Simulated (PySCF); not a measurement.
# C2H3BF (SMILES [H]/[C]=C\BF): UTPSSh/aug-pc-1

What is the vertical ionisation energy of C2H3BF at UTPSSh/aug-pc-1? Input form: a Python script.

Program for the calculation: PySCF 2.14.0.

## Step 1: The molecule

C2H3BF: 7 atoms, total charge 0, spin state doublet. SMILES: `[H]/[C]=C\BF`. The coordinates come from a GFN2-xTB relaxation.

Bond lengths: C1–C2 1.304 Å, C2–B3 1.562 Å, B3–F4 1.315 Å, C1–H5 1.069 Å, C2–H6 1.086 Å, B3–H7 1.173 Å. Angles: C1–C2–B3 124.4°, C2–B3–F4 119.5°, C1–C2–H6 119.3°, B3–C2–H6 116.4°, C2–C1–H5 134.9°, C2–B3–H7 123.4°, F4–B3–H7 117.1°.

## Step 2: A single-point energy at UTPSSh/aug-pc-1

input.py

```python
from pyscf import gto, dft

mol = gto.Mole()
mol.atom = '''
C   -1.058670   1.087830  -0.170310
C   -0.022110   0.555310   0.414520
B    0.633300  -0.796470  -0.011420
F    0.123450  -1.476110  -1.015100
H   -1.686760   0.812830  -0.990720
H    0.435300   1.069120   1.254490
H    1.575490  -1.252500   0.518530
'''
mol.spin = 1
mol.basis = 'aug-pc-1'
mol.verbose = 3
mol.charge = 0
mol.max_memory = 1860
mol.build()

myscf = dft.UKS(mol)
myscf.xc = 'tpssh'
myscf.conv_tol = 1e-10
myscf.grids.level = 4
myscf.kernel()
if not myscf.converged:
    myscf = myscf.newton().run(myscf.mo_coeff, myscf.mo_occ)

energy = myscf.e_tot
print(f'total energy: {energy:.8f} hartree')
```

Started as:

```
OMP_NUM_THREADS=1 python input.py
```

The program printed:

```text
WARN: HOMO -0.206459015576968 >= LUMO -0.206459015576971

converged SCF energy = -202.634654392121  <S^2> = 0.76531048  2S+1 = 2.0152523
total energy: -202.63465439 hartree
```

Run time: 81 s. Hardware: 1 thread of Arm Neoverse V2, shared host; peak memory 0.74 GiB.

## Step 3: The singlet cation, same level

run.py

```python
from pyscf import gto, dft

mol = gto.M(
    atom='''
C   -1.058670   1.087830  -0.170310
C   -0.022110   0.555310   0.414520
B    0.633300  -0.796470  -0.011420
F    0.123450  -1.476110  -1.015100
H   -1.686760   0.812830  -0.990720
H    0.435300   1.069120   1.254490
H    1.575490  -1.252500   0.518530
''',
    verbose=3,
    max_memory=1860,
    basis='aug-pc-1',
    charge=1,
)

ks = dft.RKS(mol, xc='tpssh')
ks.conv_tol = 1e-10
ks.grids.level = 4
ks.kernel()
if not ks.converged:
    ks = ks.newton().run(ks.mo_coeff, ks.mo_occ)

energy = ks.e_tot
print('E = %.10f Eh' % energy)
```

Started as:

```
OMP_NUM_THREADS=1 python run.py
```

The program printed:

```text
converged SCF energy = -202.28964389932
E = -202.2896438993 Eh
```

It took 40 s on 1 thread of Arm Neoverse V2, shared host; peak memory 0.72 GiB.

## Step 4: What came out

Level: UTPSSh/aug-pc-1.

```
                                          quantity          value
                      doublet C2H3BF: total energy  -202.63465 Eh
                     doublet C2H3BF: dipole moment         0.54 D
doublet C2H3BF: HOMO energy (highest over α and β)       -6.35 eV
 doublet C2H3BF: LUMO energy (lowest over α and β)       -2.68 eV
                              doublet C2H3BF: ⟨S²⟩          0.765
                      singlet cation: total energy  -202.28964 Eh
                       singlet cation: HOMO energy      -15.51 eV
                       singlet cation: LUMO energy      -12.17 eV
                     singlet cation: HOMO–LUMO gap        3.34 eV
vertical ionisation energy (to the singlet cation)       9.388 eV
```

What this shows: The vertical ionisation energy comes to 9.39 eV (216 kcal/mol). Only the singlet of the ionised species was computed; a triplet could lie lower. Mulliken charges (doublet C2H3BF) run from -0.64 on C1 to +0.93 on B3; in a basis this large or diffuse they mean little. Mulliken charges (singlet cation) run from -0.43 on C2 to +1.07 on B3; in a basis this large or diffuse they mean little.
